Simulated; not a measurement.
# RuF5: one candidate of a structure search, part 3 of 4

Where does this trial cell of RuF5 go when cell and atoms are let free?

DFT PBE, scalar-relativistic, plane waves, PAW. Earlier steps stand in the parts before.

### Step 4. Full relaxation

The end of the coarse run is made exact in the group found at a tolerance of 0.06 Å and reduced to its primitive cell.

Contents of input.yaml:

```yaml
crystal:
  lattice:
    - [4.2192822972, 0.0, 0.0]
    - [0.0, 4.2192822972, 0.0]
    - [0.0, 0.0, 6.5767477179]
  atoms:
    - { symbol: Ru, position: [0.5, 0.5, 0.5], spin: 1.66 }
    - { symbol: F, position: [0.0, 0.5, 0.5] }
    - { symbol: F, position: [0.5, 0.0, 0.5] }
    - { symbol: F, position: [0.0, 0.0, 0.5] }
    - { symbol: F, position: [0.5, 0.5, 0.220935045], spin: 0.26 }
    - { symbol: F, position: [0.5, 0.5, 0.779064955], spin: 0.26 }
basis:
  ecutwfc: 420
kpoints:
  mp_grid: { grid: [10, 10, 6] }
hamiltonian:
  xc: pbe
scf:
  occupations: { method: gaussian, width: 0.1 }
output:
  forces: true
  stress: true
  eigenvalues: true
  populations: true
magnetization:
  spin_polarized: true
relax:
  adjacent_minimum: "off"
  f_tol: 0.01
  max_steps: 80
  cell: { stress_tol: 0.05 }
```

The run is started by

```
$ dft run input.yaml --threads 1 --pin off --max-ram 2560MiB --backend cpu --events-out ev --progress --plain --runs-dir out
```

The program printed:

```text
Warning: RAYON_NUM_THREADS=1 ignored (pool sized by the plan → 1); use --threads N
Engine: dft, aarch64-unknown-linux-gnu
Pseudopotentials: kind: paw
Pseudopotential: Ru, paw, valence charge 16, recommended cutoff 420 eV (normal), Ru.paw
Pseudopotential: F, paw, valence charge 7, recommended cutoff 420 eV (normal), F.paw
Functional definition: PBE
  parameter kappa = 0.804
  parameter beta = 0.06672455060314922
  exchange = pbe_x(kappa = kappa, mu = beta*pi^2/3)
  correlation = pbe_c(beta = beta)
Crystal: 6 atoms, lattice volume = 117.082 Å³
Basis set: ecut = 420 eV, 2241 PW (Γ), exchange–correlation on 60×60×90 points (8 copies of the dense FFT grid, shifted against one another)
Bands: 33, of which v1, the nominal top of the filled ones, is band 26 counted from 1 (25 counted from 0)
Symmetry: 16 space group operations
Space group: P4/mmm (ITA 123), of the structure as read, at distance tolerance 4.9e-5 Å
Magnetic group: BNS 123.339 (UNI 999), of the structure as read, at distance tolerance 4.9e-5 Å
k-points: 84 of 600
Non-local potential: Ru, projectors of the file, l = 0: 3, l = 1: 2, l = 2: 2, l = 3: 1
Non-local potential: F, projectors of the file, l = 0: 2, l = 1: 2, l = 2: 1
PAW form: soft (Blöchl's): semilocal exchange-correlation on the pseudo side does not see the compensation charge
PAW one-centre angular grid: Ru, 590 points (default); XC on 64 Gauss nodes
PAW one-centre angular grid: F, 110 points (default); XC on 64 Gauss nodes
Initial density: superposition of atomic densities (chi_scale 0.1, normalization cell, long waves kept (reshape's long-wave potential 0.25 eV rms))
Starting moments: Σ|m| = 2.18 μB on 3 of 6 sites
Initial wavefunctions: pseudopotential atomic-orbital guess
Functional: x = pbe(κ = 0.804, μ = 0.2195149727645171), c = pbe(β = 0.06672455060314922)
SCF iter   1: F=—  HF=-9912.367532 eV  |F-HF|=—  |Δ(HF+E_count)|=         —  Δρ=4.29e-2 (↑4.29e-2 ↓4.05e-2)  dr2=3.75e0  dr2_m=4.08e-1  M=2.516 μB ∫|m|=2.520 μB  β_m=0.30  ethr=3.10e-3  ⟨swp⟩=6.1  Hψ=22558  notcnv=0  defer=2
Mixer restart at iter 1: flushing history
preconditioner: auto → none  [metal: Δε(μ)=0.016 eV  Ē_g=13.760 eV  σ=0.100 eV  W_gap=0.09  n_scr=28 (ndim 8)  ℏωp=22.5 eV  f_vac=0.412  D(μ)=4.58/eV (n_scr^D=36)  sad-step TF]
SCF iter   2: F=—  HF=-9911.792100 eV  |F-HF|=—  |Δ(HF+E_count)|=   5.75e-1  Δρ=2.53e-2 (↑2.53e-2 ↓2.06e-2)  dr2=7.23e-1  dr2_m=1.86e-1  M=2.524 μB ∫|m|=2.536 μB  β_m=0.36  ethr=3.10e-3  ⟨swp⟩=2.1  Hψ=8524  notcnv=0  defer=395
SCF iter   3: F=—  HF=-9911.981158 eV  |F-HF|=—  |Δ(HF+E_count)|=   1.89e-1  Δρ=2.39e-2 (↑2.39e-2 ↓2.10e-2)  dr2=1.00e0  dr2_m=1.35e-1  M=2.505 μB ∫|m|=2.524 μB  β_m=0.33  ethr=1.42e-3  ⟨swp⟩=2.1  Hψ=9629  notcnv=0  defer=411
SCF iter   4: F=—  HF=-9912.314418 eV  |F-HF|=—  |Δ(HF+E_count)|=   3.33e-1  Δρ=1.38e-2 (↑1.38e-2 ↓1.17e-2)  dr2=1.26e-1  dr2_m=9.59e-2  M=2.706 μB ∫|m|=2.727 μB  β_m=0.56  ethr=1.42e-3  ⟨swp⟩=2.1  Hψ=8570  notcnv=0  defer=328
SCF iter   5: F=—  HF=-9912.841257 eV  |F-HF|=—  |Δ(HF+E_count)|=         —  Δρ=1.28e-2 (↑1.11e-2 ↓1.28e-2)  dr2=1.76e-1  dr2_m=1.07e-1  M=3.046 μB ∫|m|=3.079 μB  β_m=0.56  ethr=2.48e-4  ⟨swp⟩=2.0  Hψ=11122  notcnv=0  defer=417
Mixer restart at iter 5: flushing history
SCF iter   6: F=—  HF=-9913.267746 eV  |F-HF|=—  |Δ(HF+E_count)|=         —  Δρ=3.16e-2 (↑2.81e-2 ↓3.16e-2)  dr2=1.36e-1  dr2_m=9.19e-1  M=3.923 μB ∫|m|=3.957 μB  β_m=1.00  ethr=2.48e-4  ⟨swp⟩=2.4  Hψ=10692  notcnv=0  defer=416
Mixer restart at iter 6: flushing history
SCF iter   7: F=—  HF=-9913.116443 eV  |F-HF|=—  |Δ(HF+E_count)|=   1.51e-1  Δρ=1.70e-2 (↑1.20e-2 ↓1.70e-2)  dr2=8.30e-1  dr2_m=1.86e-2  M=3.923 μB ∫|m|=3.976 μB  β_m=0.56  ethr=9.80e-5  ⟨swp⟩=3.0  Hψ=14369  notcnv=0  defer=433
SCF iter   8: F=—  HF=-9913.108059 eV  |F-HF|=—  |Δ(HF+E_count)|=   8.38e-3  Δρ=1.72e-2 (↑1.01e-2 ↓1.72e-2)  dr2=7.80e-1  dr2_m=3.77e-2  M=4.065 μB ∫|m|=4.110 μB  β_m=0.42  ethr=9.80e-5  ⟨swp⟩=3.0  Hψ=14735  notcnv=0  defer=443
SCF iter   9: F=—  HF=-9913.015143 eV  |F-HF|=—  |Δ(HF+E_count)|=   9.29e-2  Δρ=2.19e-3 (↑2.07e-3 ↓2.19e-3)  dr2=3.35e-3  dr2_m=3.31e-3  M=3.991 μB ∫|m|=4.043 μB  β_m=0.42  ethr=9.80e-5  ⟨swp⟩=2.6  Hψ=12097  notcnv=0  defer=428
SCF iter  10: F=—  HF=-9913.014779 eV  |F-HF|=—  |Δ(HF+E_count)|=   3.64e-4  Δρ=1.79e-3 (↑1.55e-3 ↓1.79e-3)  dr2=5.00e-4  dr2_m=2.61e-3  M=4.012 μB ∫|m|=4.065 μB  β_m=0.71  ethr=6.57e-6  ⟨swp⟩=2.0  Hψ=9321  notcnv=0  defer=431
SCF iter  11: F=—  HF=-9913.015335 eV  |F-HF|=—  |Δ(HF+E_count)|=   5.56e-4  Δρ=8.60e-4 (↑8.60e-4 ↓5.19e-4)  dr2=4.39e-4  dr2_m=3.55e-4  M=4.038 μB ∫|m|=4.092 μB  β_m=0.65  ethr=9.80e-7  ⟨swp⟩=2.0  Hψ=9848  notcnv=0  defer=431
SCF iter  12: F=—  HF=-9913.015337 eV  |F-HF|=—  |Δ(HF+E_count)|=   2.03e-6  Δρ=4.46e-4 (↑2.03e-4 ↓4.46e-4)  dr2=2.83e-4  dr2_m=4.77e-5  M=4.054 μB ∫|m|=4.108 μB  β_m=0.51  ethr=8.60e-7  ⟨swp⟩=2.0  Hψ=8902  notcnv=0  defer=434
SCF iter  13: F=—  HF=-9913.015309 eV  |F-HF|=—  |Δ(HF+E_count)|=   2.79e-5  Δρ=1.43e-4 (↑4.20e-5 ↓1.43e-4)  dr2=2.28e-5  dr2_m=5.51e-6  M=4.056 μB ∫|m|=4.111 μB  β_m=0.76  ethr=5.55e-7  ⟨swp⟩=2.1  Hψ=7947  notcnv=0  defer=434
SCF iter  14: F=—  HF=-9913.016378 eV  |F-HF|=—  |Δ(HF+E_count)|=   1.07e-3  Δρ=3.10e-5 (↑2.42e-5 ↓3.10e-5)  dr2=6.12e-7  dr2_m=2.53e-7  M=4.053 μB ∫|m|=4.108 μB  β_m=0.76  ethr=4.47e-8  ⟨swp⟩=2.0  Hψ=9840  notcnv=0  defer=434
SCF iter  15: F=—  HF=-9913.016378 eV  |F-HF|=—  |Δ(HF+E_count)|=   3.27e-7  Δρ=1.39e-5 (↑1.22e-5 ↓1.39e-5)  dr2=1.95e-7  dr2_m=5.12e-8  M=4.053 μB ∫|m|=4.108 μB  β_m=0.88  ethr=1.20e-9  ⟨swp⟩=2.4  Hψ=8398  notcnv=0  defer=434
SCF iter  16: F=—  HF=-9913.016378 eV  |F-HF|=—  |Δ(HF+E_count)|=   2.74e-7  Δρ=4.70e-6 (↑3.29e-6 ↓4.70e-6)  dr2=2.81e-8  dr2_m=6.62e-9  M=4.053 μB ∫|m|=4.108 μB  β_m=0.76  ethr=3.83e-10  ⟨swp⟩=2.2  Hψ=9563  notcnv=0  defer=434
SCF iter  17: F=-9913.016378 eV  HF=-9913.016378 eV  |F-HF|=1.15e-8  |Δ(HF+E_count)|=   3.45e-9  Δρ=3.04e-6 (↑2.07e-6 ↓3.04e-6)  dr2=1.58e-8  dr2_m=3.48e-9  M=4.053 μB ∫|m|=4.108 μB  ethr=5.51e-11  ⟨swp⟩=7.8  Hψ=21715  notcnv=0
SCF 1 converged in 17 iterations: F = -9913.016378 eV  dr2 = 1.58e-8
relax step   1: F+E_penalty+E_count = -9913.01637840 eV  Δ(F+E_penalty+E_count) = +0.000e0 eV  max|allowed force component| = 1.841e-2 eV/Å  Δτ_max = 0.0000 Å  P = +0.972 GPa  Ω = 117.082 Å³  (17 SCF iters, dr2 threshold 1.00e-7 eV, accepted)
[... from here on, the SCF cycles and remarks between the steps are left out ...]
relax step   2: F+E_penalty+E_count = -9913.01689417 eV  Δ(F+E_penalty+E_count) = -5.158e-4 eV  max|allowed force component| = 2.093e-3 eV/Å  Δτ_max = 0.0102 Å  P = +0.268 GPa  Ω = 118.943 Å³  energy of the carried Pulay correction = -6.273e-3 eV  (8 SCF iters, dr2 threshold 6.00e-7 eV, accepted)
relax step   3: F+E_penalty+E_count = -9913.01533503 eV  Δ(F+E_penalty+E_count) = +1.559e-3 eV  max|allowed force component| = 1.232e-3 eV/Å  Δτ_max = 0.0025 Å  P = -0.007 GPa  Ω = 119.597 Å³  energy of the carried Pulay correction = -8.455e-3 eV  (7 SCF iters, dr2 threshold 3.78e-7 eV, accepted)
relax step   4: F+E_penalty+E_count = -9913.02505399 eV  Δ(F+E_penalty+E_count) = -9.719e-3 eV  max|allowed force component| = 2.113e-3 eV/Å  Δτ_max = 0.0000 Å  P = +0.159 GPa  Ω = 119.597 Å³  stress off target by 1.88e-1 GPa  SCF on the basis re-selected at this cell (its energy is not comparable with the rows above)  (14 SCF iters)
relax step   5: F+E_penalty+E_count = -9913.02297719 eV  Δ(F+E_penalty+E_count) = +2.077e-3 eV  max|allowed force component| = 2.054e-3 eV/Å  Δτ_max = 0.0087 Å  P = +0.045 GPa  Ω = 120.353 Å³  energy of the carried Pulay correction = -2.651e-3 eV  (8 SCF iters, dr2 threshold 8.85e-8 eV, accepted)
relax step   6: F+E_penalty+E_count = -9913.02091753 eV  Δ(F+E_penalty+E_count) = +2.060e-3 eV  max|allowed force component| = 9.301e-2 eV/Å  Δτ_max = 0.0047 Å  P = -0.145 GPa  Ω = 120.881 Å³  energy of the carried Pulay correction = -4.590e-3 eV  (9 SCF iters, dr2 threshold 2.54e-8 eV, rejected (line search))
relax step   7: F+E_penalty+E_count = -9913.02208759 eV  Δ(F+E_penalty+E_count) = +8.896e-4 eV  max|allowed force component| = 1.313e-3 eV/Å  Δτ_max = 0.0039 Å  P = +0.023 GPa  Ω = 120.630 Å³  energy of the carried Pulay correction = -3.659e-3 eV  (11 SCF iters, accepted)
relax step   8: F+E_penalty+E_count = -9913.02076917 eV  Δ(F+E_penalty+E_count) = +1.318e-3 eV  max|allowed force component| = 7.254e-4 eV/Å  Δτ_max = 0.0054 Å  P = -0.001 GPa  Ω = 121.001 Å³  energy of the carried Pulay correction = -5.034e-3 eV  (9 SCF iters, dr2 threshold 8.43e-9 eV, accepted)
relax step   9: F+E_penalty+E_count = -9913.02620680 eV  Δ(F+E_penalty+E_count) = -5.438e-3 eV  max|allowed force component| = 1.574e-3 eV/Å  Δτ_max = 0.0000 Å  P = +0.043 GPa  Ω = 121.001 Å³  stress off target by 1.08e-1 GPa  SCF on the basis re-selected at this cell (its energy is not comparable with the rows above)  (11 SCF iters)
relax step  10: F+E_penalty+E_count = -9913.02401449 eV  Δ(F+E_penalty+E_count) = +2.192e-3 eV  max|allowed force component| = 2.141e-3 eV/Å  Δτ_max = 0.0100 Å  P = +0.017 GPa  Ω = 121.692 Å³  energy of the carried Pulay correction = -2.455e-3 eV  (8 SCF iters, dr2 threshold 2.93e-8 eV, accepted)
relax step  11: F+E_penalty+E_count = -9913.02650069 eV  Δ(F+E_penalty+E_count) = -2.486e-3 eV  max|allowed force component| = 2.457e-3 eV/Å  Δτ_max = 0.0000 Å  P = +0.029 GPa  Ω = 121.692 Å³  stress off target by 8.00e-2 GPa  SCF on the basis re-selected at this cell (its energy is not comparable with the rows above)  (10 SCF iters)
relax step  12: F+E_penalty+E_count = -9913.02450312 eV  Δ(F+E_penalty+E_count) = +1.998e-3 eV  max|allowed force component| = 2.108e-3 eV/Å  Δτ_max = 0.0086 Å  P = +0.006 GPa  Ω = 122.297 Å³  energy of the carried Pulay correction = -2.136e-3 eV  (9 SCF iters, dr2 threshold 1.60e-8 eV, accepted)
relax step  13: F+E_penalty+E_count = -9913.02672121 eV  Δ(F+E_penalty+E_count) = -2.218e-3 eV  max|allowed force component| = 2.438e-3 eV/Å  Δτ_max = 0.0000 Å  P = +0.016 GPa  Ω = 122.297 Å³  stress off target by 5.61e-2 GPa  SCF on the basis re-selected at this cell (its energy is not comparable with the rows above)  (10 SCF iters)
relax step  14: F+E_penalty+E_count = -9913.02532234 eV  Δ(F+E_penalty+E_count) = +1.399e-3 eV  max|allowed force component| = 1.433e-3 eV/Å  Δτ_max = 0.0061 Å  P = +0.005 GPa  Ω = 122.715 Å³  energy of the carried Pulay correction = -1.462e-3 eV  (9 SCF iters, dr2 threshold 7.87e-9 eV, accepted)
relax step  15: F+E_penalty+E_count = -9913.02687916 eV  Δ(F+E_penalty+E_count) = -1.557e-3 eV  max|allowed force component| = 1.648e-3 eV/Å  Δτ_max = 0.0000 Å  P = +0.011 GPa  Ω = 122.715 Å³  stress off target by 3.78e-2 GPa  SCF on the basis re-selected at this cell (its energy is not comparable with the rows above)  (9 SCF iters)
basis re-selected at this cell: Δ(F+E_penalty+E_count) = -1.557e-3 eV, ΔP = +0.007 GPa vs the last step (what re-selecting the basis moved, of the pressure what is left beyond the Pulay correction that the steps carried, after the strain that the cell walked since its last selection, with what the two solves' SCF thresholds leave and, on support functions, any second-order correction that the steps lacked; it is no measure of the basis error at this ecutwfc). This SCF's stress stands 3.78e-2 GPa from its target on what of the cell is left free (relax.cell.stress_tol is 5.00e-2 GPa) and its largest allowed force component is 1.65e-3 eV/Å (relax.f_tol is 1.00e-2 eV/Å): within both
SCF converged after 9 iterations
Magnetization: 4.0941 μB (27.5471 up, 23.4529 down)
Absolute magnetization: 4.1511 μB (∫|ρ↑−ρ↓|, with the PAW one-centre terms)
Spin contamination: 0.0109 ħ² per cell (⟨S²⟩ above its minimum at these occupations)
Per-site moments (μB) at R_I (Å): [(1.6178344415794206, 0.7573142702587581), (0.25726039948953316, 0.8772209193818034), (0.2572603994895331, 0.8772209193818034), (0.6692914927974792, 0.8772209193818034), (0.2318867543727784, 0.7573142702587584), (0.23188675437277848, 0.7573142702587581)]
Free energy (F): -9913.026879 eV
Harris-Foulkes:  -9913.026879 eV  (|F-HF|=2.73e-11)
Internal energy: -9913.017704 eV  (E = F + TS)
E sigma→0 (E₀):  -9913.022292 eV
Entropy (-TS):   -0.009175 eV (-1.529 meV/atom)
Fermi energy:    -0.919924 eV
--- Per-component energies (eV) ---
  E_band       = -789.260634
  E_kinetic    = 1523.628875
  E_local      = -8899.172240  (includes V_loc(G=0)·N_el)
  E_nonlocal   = 713.449327
  E_hartree    = 3578.850733
  E_xc         = -579.596846
  E_vxc        = -737.187845  (∫ρ·V_xc dr)
  E_paw        = -4460.420456  (= ΣΔE_a)
  E_vpaw       = -547.689884  (= ΣTr[D̂ρ^β])
  E_aug_tail   = 0.009760  (compensation charges beyond the density's cutoff)
  E_ewald      = -1789.766858
  E_smearing   = -0.009175  (= −TS)
  E_closure    = 0.000000  (closes the sum)
  Σ components = -9913.026879   (vs F -9913.026879, Δ=0.00e0)
--- Forces (eV/Å), atoms counted from 1 ---
  atom   1  Ru     0.00000000     0.00000000     0.00000000
  atom   2  F      0.00000000     0.00000000     0.00000000
  atom   3  F     -0.00000000     0.00000000     0.00000000
  atom   4  F     -0.00000000     0.00000000     0.00000000
  atom   5  F      0.00000000     0.00000000    -0.00164814
  atom   6  F      0.00000000     0.00000000     0.00164814
  max |Σ_I F_I| component: 5.92e-30 eV/Å
--- Stress (GPa, compression-positive) ---
       -0.001635       0.000000       0.000000
        0.000000      -0.001635       0.000000
        0.000000       0.000000       0.037759
  P = ⅓ Tr σ = 0.0115 GPa (0.115 kbar)
--- Band table (eV; the first three rows and the last of 168) ---
  k-point 0 ↑: bands = ["-75.7512", "-46.0081", "-45.5848", "-45.5848", "-24.2760", "-23.7261", "-23.4607", "-22.8823", "-21.5251", "-7.1425", "-6.8097", "-6.8097", "-5.7517", "-5.7517", "-5.5410", "-5.5410", "-5.0392", "-4.2960", "-4.0864", "-4.0129", "-4.0129", "-3.3056", "-2.5411", "-2.2914", "-1.5519", "-1.5519", "-1.4887", "-1.4887", "0.4756", "5.4199", "8.9012", "9.3166", "12.8178"]
[... 3 lines left out ...]
--- Relaxed structure (10 steps of the walk, 9 accepted, 5 SCFs on fresh bases) ---
  F+E_penalty+E_count = -9913.02687916 eV   max|allowed force component| = 1.648e-3 eV/Å   (the final SCF, on the basis selected at the relaxed cell)
  cell:  # Å, volume = 122.7153 Å³
    - [4.253192336396622, 7.915945908187158e-35, 0.0]
    - [1.2328112479963605e-34, 4.253192336396622, 0.0]
    - [0.0, 0.0, 6.783730532084137]
  atoms:
    - { symbol: Ru, position: [0.5, 0.5, 0.5] }
    - { symbol: F, position: [7.581417352183215e-37, 0.5, 0.5] }
    - { symbol: F, position: [0.5, 9.765529547579414e-37, 0.5] }
    - { symbol: F, position: [8.472939098696249e-37, -5.369445102208454e-37, 0.5] }
    - { symbol: F, position: [0.5, 0.5, 0.2293652255551143] }
    - { symbol: F, position: [0.5, 0.5, 0.7706347744448856] }
--- Löwdin populations: 6 sites ---
  site symbol       q [e]    m [muB]
     0     Ru     14.2224     2.2666
     1      F      7.3403     0.2677
     2      F      7.3403     0.2677
     3      F      7.2700     0.6918
     4      F      7.3227     0.2748
     5      F      7.3227     0.2748
  spilling = 0.003558 (of n_electrons = 51.000000)
```

Run time: 13 min. Hardware: 1 thread of Arm Neoverse V1, shared host; peak memory 0.75 GiB.

Step by step:

| step | energy from step 1 (eV/cell) | largest force component (eV/Å) | pressure (GPa) | volume (Å³) |
| --- | --- | --- | --- | --- |
| 1 | 0.0000 | 0.0184 | 0.97 | 117.08 |
| 2 | -0.0005 | 0.0021 | 0.27 | 118.94 |
| 3 | 0.0010 | 0.0012 | -0.01 | 119.60 |
| 4 | -0.0087 | 0.0021 | 0.16 | 119.60 |
| 5 | -0.0066 | 0.0021 | 0.04 | 120.35 |
| 6 | -0.0045 | 0.0930 | -0.14 | 120.88 |
| 7 | -0.0057 | 0.0013 | 0.02 | 120.63 |
| 8 | -0.0044 | 0.0007 | 0.00 | 121.00 |
| 9 | -0.0098 | 0.0016 | 0.04 | 121.00 |
| 10 | -0.0076 | 0.0021 | 0.02 | 121.69 |
| 11 | -0.0101 | 0.0025 | 0.03 | 121.69 |
| 12 | -0.0081 | 0.0021 | 0.01 | 122.30 |
| 13 | -0.0103 | 0.0024 | 0.02 | 122.30 |
| 14 | -0.0089 | 0.0014 | 0.00 | 122.72 |
| 15 | -0.0105 | 0.0016 | 0.01 | 122.72 |

Step 1 is the start. Steps 4, 9, 11, 13, 15 each repeat the geometry before them on a plane-wave basis chosen anew, so the energy can jump there without any move. Step 6 was tried and not accepted. The walk judges its steps with a correction for the finite basis (Pulay term) that this column leaves out, so accepted steps can climb here and lower ones be refused.

|  | before | after | change |
| --- | --- | --- | --- |
| a (Å) | 4.219 | 4.253 | +0.8 % |
| b (Å) | 4.219 | 4.253 | +0.8 % |
| c (Å) | 6.577 | 6.784 | +3.1 % |
| volume (Å³/atom) | 19.51 | 20.45 | +4.8 % |
| shortest distance (Å) | 1.835 | 1.836 | 0.0 % |
| space group (0.01 Å) | P4/mmm | P4/mmm | same |

The run keeps the 16 symmetry operations of the start, so it could not have lowered the symmetry.

Site by site:

```
atom  moment in the atom's sphere (μB)  Löwdin electrons
 Ru1                              1.62             14.22
  F2                              0.26              7.34
  F3                              0.26              7.34
  F4                              0.67              7.27
  F5                              0.23              7.32
  F6                              0.23              7.32
```

The Löwdin counts miss 0.18 of the 51 electrons, which the atomic orbitals do not span, so they are no charges.

[end of part 3 of 4]
